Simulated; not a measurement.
Runs of the program on HfGe. It takes space group P4/mmm (No. 123, tetragonal). Conventional cell: a = 3.220 Å, b = 3.220 Å, c = 4.108 Å, α = 90.00°, β = 90.00°, γ = 90.00°. Hf (site symmetry 4/mmm) is surrounded by 4 Ge at 2.28 Å. Around Ge (site symmetry 4/mmm) lie 4 Hf at 2.28 Å. The cell was built by a generator and needn't be a form met in nature.

```tsv
task	level	cell	points for each segment of the path	gap on the mesh (eV)	relaxed volume (Å³/atom)
relaxation of cell and atoms	B3LYP	relaxed	-	none	30.62
band structure	HSEsol	as given	4	none	-
relaxation of cell and atoms	HSEsol	relaxed	-	none	(a)
single point	PBEsol0	as given	-	none	-
relaxation of cell and atoms	PBE0	relaxed	-	none	28.71
```

Alike in all rows: potentials or basis built-in PAW; no spin polarisation; k mesh 4 × 4 × 4; cutoff (eV) 420; smearing fermi-dirac 0.05 eV; the mesh is coarse, so values aren't converged.

Task: Fill in the values left out.

Result: (a) 21.89.

Caveats: all runs use coarse meshes; the PAW data sets come from PBE, with cores solved anew for the run's functional, which leaves a small shift of forces and pressure; the plane-wave basis is chosen anew once the cell has moved, so the energies of steps on either side of that aren't comparable (some runs); the volume moved by over 15 % (some runs); the potentials were made for another functional, which shifts forces and pressure (some runs).

A k mesh can miss the band edges, and the runs leave out spin-orbit coupling on Ge, Hf.

A gap of «none» marks a metal or a gap under the smearing width.

Not every run made on this cell is shown here.

Timing: 5 timed runs behind this (inputs of 2 atoms) took 20 s to 6.3 min of wall time each (median 2.7 min), on 2 threads of AMD EPYC 7R13 (Zen 3) or Intel Xeon Platinum 8175M (Skylake/Cascade Lake), plus one NVIDIA H100 GPU for 3 of the runs. Of these: PBEsol0 single point, 20 s on one NVIDIA H100 GPU, with 2 threads; HSEsol cell relaxation, 6.3 min on 2 threads. The times give a sense of scale, and aren't a controlled comparison. The hosts were shared, so the times are rough. The program was a development build.
